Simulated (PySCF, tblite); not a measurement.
# C₆H₁₀BCl: geometry, infrared bands and NMR shifts

Wanted: the infrared bands and NMR shifts of C₆H₁₀BCl (`C=C1C[C@@H]1BCCCl`), by calculation.

The runs use tblite 0.8.0 and PySCF 2.14.0, with density-fitted response routines of our own; the level of theory stands in each step. All values are computed, except where a source is named. Atoms are numbered from 0 throughout.

## (1) The starting structure

18 atoms, charge 0, multiplicity 1; geometry from: force field or distance geometry start.

Bonds of the start (Å): C0–C1 1.32, C1–C2 1.48, C2–C3 1.50, C3–B4 1.59, B4–C5 1.60, C5–C6 1.51, C6–Cl7 1.78, C3–C1 1.51, C0–H8 1.09, C0–H9 1.10, C2–H10 1.13, C2–H11 1.09, C3–H12 1.11, B4–H13 1.17, C5–H14 1.12, C5–H15 1.10, C6–H16 1.10, C6–H17 1.12.

## (2) Geometry optimisation with GFN2-xTB

Job settings and geometry (Å):

```
{"job": {"kind": "relax", "xc": "GFN2-xTB", "basis": "xTB"}, "charge": 0, "multiplicity": 1}
C     -2.046100     1.293200    -0.799800
C     -1.868100     0.084800    -0.288500
C     -2.140400    -1.106400     0.551900
C     -0.910200    -1.079700    -0.310700
B      0.493300    -0.684200     0.322700
C      1.280000     0.424600    -0.516400
C      2.776900     0.365500    -0.323000
Cl     3.297600     0.595000     1.367400
H     -1.335700     1.712600    -1.507200
H     -2.939200     1.869800    -0.504200
H     -2.942500    -1.804700     0.176400
H     -2.091000    -0.967400     1.631900
H     -0.911600    -1.674400    -1.245400
H      1.053100    -1.346500     1.113800
H      0.852800     1.404600    -0.167100
H      1.054400     0.231200    -1.572000
H      3.189200    -0.556500    -0.760300
H      3.178800     1.245100    -0.884700
```

Command:

```
OMP_NUM_THREADS=1 python probes_run.py task.json out
```

One launch serves the whole session: the jobs run in the order shown.

Log:

```text
step      E/eV     max force
  0    -642.94829    1.748
  1    -643.14333    0.944
  2    -643.24914    0.803
  3    -643.28750    1.065
  4    -643.30695    0.460
  5    -643.31805    0.282
  6    -643.33765    0.251
  7    -643.34407    0.204
  8    -643.35153    0.185
  9    -643.35744    0.190
 10    -643.36463    0.200
 11    -643.37081    0.179
 12    -643.37616    0.167
 13    -643.38011    0.152
 14    -643.38309    0.122
 15    -643.38565    0.144
 16    -643.38811    0.121
 17    -643.39029    0.148
 18    -643.39206    0.124
 19    -643.39344    0.081
 20    -643.39465    0.076
 21    -643.39579    0.082
 22    -643.39684    0.068
 23    -643.39780    0.077
 24    -643.39884    0.082
 25    -643.40020    0.090
 26    -643.40201    0.130
 27    -643.40413    0.139
 28    -643.40611    0.099
 29    -643.40768    0.093
 30    -643.40902    0.092
 31    -643.41043    0.087
 32    -643.41184    0.090
 33    -643.41298    0.066
 34    -643.41384    0.071
 35    -643.41470    0.075
 36    -643.41582    0.098
 37    -643.41719    0.099
 38    -643.41862    0.085
 39    -643.42005    0.090
 40    -643.42170    0.102
 41    -643.42383    0.111
 42    -643.42597    0.112
 43    -643.42738    0.098
 44    -643.42819    0.086
 45    -643.42881    0.075
 46    -643.42941    0.061
 47    -643.42991    0.042
 48    -643.43026    0.041
 49    -643.43055    0.052
 50    -643.43088    0.051
 51    -643.43125    0.044
 52    -643.43160    0.041
 53    -643.43192    0.042
 54    -643.43225    0.053
 55    -643.43261    0.053
 56    -643.43296    0.041
 57    -643.43331    0.039
 58    -643.43363    0.048
 59    -643.43399    0.059
 60    -643.43437    0.055
 61    -643.43479    0.048
 62    -643.43529    0.054
 63    -643.43596    0.071
 64    -643.43687    0.079
 65    -643.43810    0.096
 66    -643.43987    0.110
 67    -643.44271    0.136
 68    -643.44716    0.210
 69    -643.45375    0.247
 70    -643.45000    0.461
 71    -643.46829    0.288
 72    -643.47602    0.317
 73    -643.48022    0.457
 74    -643.49186    0.327
 75    -643.50366    0.272
 76    -643.51384    0.600
 77    -643.52664    0.307
 78    -643.53682    0.271
 79    -643.54246    0.193
 80    -643.55034    0.163
 81    -643.55390    0.174
 82    -643.55723    0.150
 83    -643.56257    0.321
 84    -643.56613    0.164
 85    -643.57014    0.132
 86    -643.57476    0.130
 87    -643.57628    0.098
 88    -643.57810    0.079
 89    -643.57956    0.081
 90    -643.58073    0.080
 91    -643.58180    0.081
 92    -643.58288    0.072
 93    -643.58399    0.074
 94    -643.58509    0.082
 95    -643.58659    0.092
 96    -643.58844    0.084
 97    -643.59053    0.108
 98    -643.59200    0.106
 99    -643.59323    0.081
100    -643.59396    0.062
101    -643.59486    0.052
102    -643.59572    0.079
103    -643.59671    0.095
104    -643.59744    0.080
105    -643.59808    0.063
106    -643.59866    0.063
107    -643.59923    0.073
108    -643.59963    0.036
109    -643.59984    0.027
110    -643.59997    0.028
111    -643.60011    0.031
112    -643.60034    0.033
113    -643.60061    0.037
114    -643.60090    0.039
115    -643.60118    0.040
116    -643.60145    0.042
117    -643.60180    0.043
118    -643.60220    0.045
119    -643.60263    0.048
120    -643.60301    0.040
121    -643.60332    0.039
122    -643.60359    0.035
123    -643.60386    0.040
124    -643.60408    0.032
125    -643.60424    0.021
126    -643.60434    0.023
127    -643.60445    0.022
128    -643.60457    0.027
129    -643.60471    0.033
130    -643.60485    0.029
131    -643.60498    0.026
132    -643.60510    0.025
133    -643.60522    0.028
134    -643.60535    0.035
135    -643.60550    0.038
136    -643.60571    0.039
137    -643.60602    0.042
138    -643.60642    0.040
139    -643.60683    0.036
140    -643.60715    0.038
141    -643.60739    0.047
142    -643.60770    0.032
143    -643.60832    0.045
144    -643.60895    0.075
145    -643.60998    0.100
146    -643.61107    0.098
147    -643.61236    0.090
148    -643.61390    0.087
149    -643.61470    0.096
150    -643.61587    0.062
151    -643.61640    0.080
152    -643.61659    0.075
153    -643.61707    0.045
154    -643.61742    0.039
155    -643.61801    0.060
156    -643.61866    0.080
157    -643.61953    0.094
158    -643.62053    0.105
159    -643.62123    0.121
160    -643.62236    0.121
161    -643.62312    0.058
162    -643.62399    0.059
163    -643.62442    0.048
164    -643.62512    0.051
165    -643.62578    0.056
166    -643.62663    0.065
167    -643.62742    0.065
168    -643.62780    0.108
169    -643.62883    0.061
170    -643.62974    0.056
171    -643.63100    0.064
172    -643.63177    0.055
173    -643.63237    0.051
174    -643.63290    0.059
175    -643.63325    0.040
176    -643.63349    0.083
177    -643.63373    0.043
178    -643.63391    0.036
179    -643.63408    0.036
180    -643.63423    0.034
181    -643.63434    0.020
182    -643.63439    0.015
183    -643.63442    0.015
184    -643.63445    0.016
185    -643.63448    0.017
186    -643.63451    0.012
187    -643.63454    0.016
188    -643.63459    0.018
189    -643.63465    0.018
190    -643.63470    0.014
191    -643.63473    0.014
192    -643.63475    0.011
193    -643.63477    0.012
194    -643.63479    0.011
195    -643.63482    0.015
196    -643.63485    0.017
197    -643.63488    0.018
198    -643.63490    0.016
199    -643.63493    0.013
200    -643.63495    0.013
201    -643.63497    0.014
202    -643.63499    0.011
203    -643.63501    0.008
```

Relaxation path: (not every step is listed)

```csv
step,energy from step 0 (eV),largest force (eV/Å)
0,0.0000,1.7484
1,-0.1950,0.9444
2,-0.3008,0.8034
3,-0.3392,1.0649
4,-0.3587,0.4604
5,-0.3698,0.2823
6,-0.3894,0.2513
7,-0.3958,0.2041
8,-0.4032,0.1848
27,-0.4558,0.1385
46,-0.4811,0.0612
65,-0.4898,0.0963
84,-0.6178,0.1644
103,-0.6484,0.0950
122,-0.6553,0.0353
141,-0.6591,0.0468
160,-0.6741,0.1211
179,-0.6858,0.0362
198,-0.6866,0.0157
199,-0.6866,0.0130
200,-0.6867,0.0128
201,-0.6867,0.0144
202,-0.6867,0.0108
203,-0.6867,0.0081
```

Close pairs (by a distance rule), those that changed most:

```csv
bond,before (Å),after (Å),change (Å)
C3–B4,1.590,1.536,-0.053
C2–H10,1.128,1.081,-0.047
C2–C3,1.503,1.541,+0.038
C1–C2,1.483,1.447,-0.036
C5–H14,1.125,1.092,-0.032
C6–H17,1.118,1.091,-0.028
C0–H9,1.103,1.078,-0.025
C3–H12,1.108,1.087,-0.021
```

The next job starts from the end point, and lists it.

## (3) Harmonic vibrations with GFN2-xTB

Job settings and geometry (Å):

```
{"job": {"kind": "ir", "xc": "GFN2-xTB", "basis": "xTB"}, "charge": 0, "multiplicity": 1}
C     -2.475715     1.421289     0.109124
C     -2.017463     0.216957    -0.101135
C     -2.139794    -1.220956     0.002044
C     -0.908382    -0.594621    -0.679822
B      0.452852    -0.526428     0.029487
C      1.780022    -0.324107    -0.817060
C      2.887204     0.420742    -0.084715
Cl     2.336356     2.064624     0.350131
H     -1.930068     2.298913    -0.196538
H     -3.422739     1.584161     0.598740
H     -2.851949    -1.733655    -0.629446
H     -1.992402    -1.688623     0.965070
H     -0.927817    -0.638792    -1.765765
H      0.512676    -0.619662     1.196338
H      1.585246     0.180744    -1.766005
H      2.174063    -1.313104    -1.076742
H      3.150604    -0.071864     0.851081
H      3.778545     0.550699    -0.699937
```

Log:

```text
mode    cm-1     km/mol
  1      14.3      0.88
  2      38.9      1.28
  3      89.1      0.65
  4     154.0      0.97
  5     186.3      0.13
  6     258.2      0.33
  7     329.7      1.62
  8     344.1      0.70
  9     384.2      0.92
 10     402.3      1.58
 11     588.2      3.96
 12     649.8      2.99
 13     674.5     26.15
 14     773.6      1.45
 15     823.1     61.41
 16     836.0     68.77
 17     876.1     29.67
 18     879.6      5.07
 19     936.5     15.33
 20     973.5      7.41
 21     995.7     12.24
 22    1028.9      1.70
 23    1040.3      1.65
 24    1044.6      5.54
 25    1079.3    108.31
 26    1091.0     37.81
 27    1097.7     30.95
 28    1116.7      7.11
 29    1152.9      8.98
 30    1172.9     59.24
 31    1257.8     20.47
 32    1296.7     56.60
 33    1325.5     94.39
 34    1409.8      1.34
 35    1436.0      4.32
 36    1440.9      3.34
 37    1453.1      8.53
 38    1888.5     64.28
 39    2629.7    100.95
 40    2932.1     26.89
 41    2966.5     12.78
 42    2978.0      4.76
 43    2987.4     20.37
 44    3004.1     45.28
 45    3066.8     28.91
 46    3075.0     26.08
 47    3081.8     20.98
 48    3102.6     31.13
```

The strongest bands and the atoms that carry them (share of the mass-weighted mode):

```csv
cm⁻¹,km/mol,atoms
823,61.4,"B4 18 %, H13 12 %, H17 11 %"
836,68.8,"B4 23 %, C5 14 %, H13 11 %"
1079,108.3,"C1 32 %, H9 17 %, H8 14 %, C3 12 %"
1173,59.2,"H12 39 %, B4 14 %, H17 11 %"
1297,56.6,"C3 30 %, H12 28 %, H14 14 %"
1326,94.4,"H14 35 %, C5 23 %, B4 12 %"
1888,64.3,"C1 65 %, C0 27 %"
2630,101.0,H13 92 %
```

## (4) Nuclear shieldings: PBE0/pcSseg-1

Settings changed since step 3:

```diff
@@ -1,2 +1,2 @@
-{"job": {"kind": "ir", "xc": "GFN2-xTB", "basis": "xTB"}, "charge": 0, "multiplicity": 1}
+{"job": {"kind": "nmr", "xc": "PBE0", "basis": "pcSseg-1"}, "charge": 0, "multiplicity": 1}
 C     -2.475715     1.421289     0.109124
```

With the program's defaults for keys left out, this is: GIAO PBE0/pcSseg-1 NMR shielding, non-relativistic, gas phase.

Log:

```text
coarse grid: 15432 points
cycle   1  E = -719.0190065518  dE =  9.661e-01  |g| = 4.061e-01  |ddm| = 3.784e+00
cycle   2  E = -719.0252718366  dE = -6.265e-03  |g| = 3.991e-01  |ddm| = 8.208e-01
cycle   3  E = -719.0662434233  dE = -4.097e-02  |g| = 4.141e-02  |ddm| = 4.208e-01
cycle   4  E = -719.0665420873  dE = -2.987e-04  |g| = 2.227e-02  |ddm| = 5.756e-02
cycle   5  E = -719.0666578761  dE = -1.158e-04  |g| = 5.425e-03  |ddm| = 2.362e-02
cycle   6  E = -719.0666643883  dE = -6.512e-06  |g| = 2.044e-03  |ddm| = 6.514e-03
final grid: 143928 points
cycle   7  E = -719.1115367196  dE = -4.062e-05  |g| = 9.832e-03  |ddm| = 3.217e-02
cycle   8  E = -719.1115186447  dE =  1.807e-05  |g| = 1.291e-02  |ddm| = 2.017e-02
cycle   9  E = -719.1115608742  dE = -4.223e-05  |g| = 2.170e-03  |ddm| = 1.195e-02
cycle  10  E = -719.1115619871  dE = -1.113e-06  |g| = 3.451e-04  |ddm| = 1.787e-03
cycle  11  E = -719.1115620128  dE = -2.571e-08  |g| = 1.059e-04  |ddm| = 3.681e-04
cycle  12  E = -719.1115620155  dE = -2.627e-09  |g| = 3.029e-05  |ddm| = 1.269e-04
cycle  13  E = -719.1115620157  dE = -2.260e-10  |g| = 4.639e-06  |ddm| = 2.884e-05
converged SCF energy = -719.1115620157

GIAO shielding tensors (ppm)
atom      isotropic    diamagn.    paramagn.     s11        s22        s33       span
  0 C       76.599     255.065    -178.465    -23.175     85.692    167.282    190.458
  1 C       44.440     262.695    -218.255    -41.782      0.444    174.658    216.439
  2 C      169.170     255.687     -86.517    146.734    165.672    195.103     48.369
  3 C      160.398     250.265     -89.867    112.227    159.115    209.853     97.626
  4 B       17.166     189.469    -172.304    -56.758     -3.565    111.820    168.578
  5 C      149.647     252.346    -102.699    122.635    154.421    171.884     49.249
  6 C      135.720     245.534    -109.814    110.539    135.482    161.139     50.600
  7 Cl     831.531    1147.910    -316.379    625.262    787.395   1081.936    456.674
  8 H       25.935      32.669      -6.734     23.377     24.460     29.969      6.592
  9 H       25.832      27.282      -1.450     23.715     23.984     29.797      6.082
 10 H       29.929      30.144      -0.215     24.902     26.442     38.442     13.540
 11 H       29.999      31.564      -1.566     24.837     27.348     37.811     12.974
 12 H       29.892      32.233      -2.341     24.407     28.863     36.405     11.997
 13 H       24.924      31.449      -6.525     17.713     27.088     29.971     12.258
 14 H       29.325      32.499      -3.173     26.446     29.106     32.424      5.978
 15 H       30.303      30.396      -0.093     25.113     29.130     36.666     11.553
 16 H       27.655      28.888      -1.233     22.590     26.750     33.625     11.035
 17 H       27.845      27.688       0.156     22.050     27.182     34.302     12.252
```

It took 60 s on 1 thread of Arm Neoverse N1, shared host; peak memory 0.86 GiB.

The references, computed at this level on geometries of the same kind, shield at (ppm): 1H TMS 31.72, 13C TMS 186.9, 11B BF3·OEt2 100.1, 35Cl HCl 950. Their shielding less the atom's gives the shift. The references are single molecules in the gas phase.

```csv
atoms,environment,σ (ppm),δ (ppm),δ scaled to CDCl3
C1,fully substituted alkene carbon,44.4,142.5,137.2
C0,terminal =CH2 carbon,76.6,110.3,105.8
C6,sp3 CH2 bonded to Cl,135.7,51.2,48.1
C5,sp3 CH2 bonded to B,149.6,37.3,34.5
C3,three-membered-ring carbon,160.4,26.5,24.0
C2,three-membered-ring carbon,169.2,17.8,15.4
H13,hydrogen on a boron bonded to 2 C,24.92,6.79,–
H9,hydrogen on a terminal =CH2 carbon,25.83,5.88,5.65
H8,hydrogen on a terminal =CH2 carbon,25.94,5.78,5.56
H16,hydrogen on an sp3 CH2 bonded to Cl,27.66,4.06,3.93
H17,hydrogen on an sp3 CH2 bonded to Cl,27.84,3.87,3.76
H14,hydrogen on an sp3 CH2 bonded to B,29.33,2.39,2.36
H12,hydrogen on a three-membered-ring carbon,29.89,1.83,1.83
H10,hydrogen on a three-membered-ring carbon,29.93,1.79,1.79
H11,hydrogen on a three-membered-ring carbon,30.00,1.72,1.73
H15,hydrogen on an sp3 CH2 bonded to B,30.30,1.41,1.44
B4,"boron bonded to 2 C, H",17.2,82.9,–
Cl7,chlorine bonded to C,832,118,–
```

The scaled column applies a straight-line fit of computed shieldings to shifts measured in CDCl3, with any fitted terms for Cl, Br or S neighbours (root-mean-square error 0.16 ppm for H, 1.9 ppm for C).

The run also stored atomic charges by several schemes (e):

```csv
atoms,Mulliken,IAO,Hirshfeld,ESP fit
C0,-0.10,-0.33,-0.11,-0.63
C1,-0.24,0.05,0.01,0.28
C2,-0.12,-0.28,-0.08,-0.38
C3,-0.44,-0.28,-0.11,-0.29
B4,0.46,0.17,0.16,0.32
C5,-0.46,-0.40,-0.14,-0.16
C6,-0.20,-0.22,-0.03,-0.24
Cl7,-0.18,-0.12,-0.08,-0.17
```

Mayer bond orders: C0–C1 2.06, C1–C2 0.97, C2–C3 0.94, C3–B4 0.98, B4–C5 0.96, C5–C6 1.05, C6–Cl7 0.97, C3–C1 0.86.

Ring of atoms C1, C2, C3: NICS(0) -31.2, NICS(1) -7.0, NICS(1)zz -19.6 ppm (means of both faces).

In rings of three or four atoms NICS is ruled by the nearby σ bonds, so it says little on aromaticity.

## (5) Results

| quantity | value |
| --- | --- |
| strongest single infrared mode (GFN2-xTB) | 1079 cm⁻¹, 108 km/mol |
| zero-point energy (GFN2-xTB) | 89.2 kcal/mol |
| 13C shifts against TMS (PBE0/pcSseg-1) | 142.5, 110.3, 51.2, 37.3, 26.5, 17.8 ppm |
| 1H shifts against TMS (PBE0/pcSseg-1) | 6.79, 5.88, 5.78, 4.06, 3.87, 2.39, 1.83, 1.79, 1.72, 1.41 ppm |
| 11B shifts against BF3·OEt2 (PBE0/pcSseg-1) | 82.9 ppm |
| 35Cl shifts against HCl (PBE0/pcSseg-1) | 118 ppm |

Over 203 steps the energy fell by 0.687 eV; of the close pairs, C3–B4 changed most, 1.590 to 1.536 Å. All 48 modes are real, so the xTB geometry is a minimum. The strongest single mode, at 1079 cm⁻¹, is spread over several atoms, C1, H9, H8, C3 among them. Unscaled tight-binding wavenumbers are off by several per cent, some by more. Its intensities can rank the bands wrongly. The most deshielded carbon is C1 (fully substituted alkene carbon), at 142.5 ppm: an sp2 carbon of a C=C bond. At PBE0/pcSseg-1: The widest tensor belongs to Cl7: span 457 ppm, with a paramagnetic part of -316 ppm.
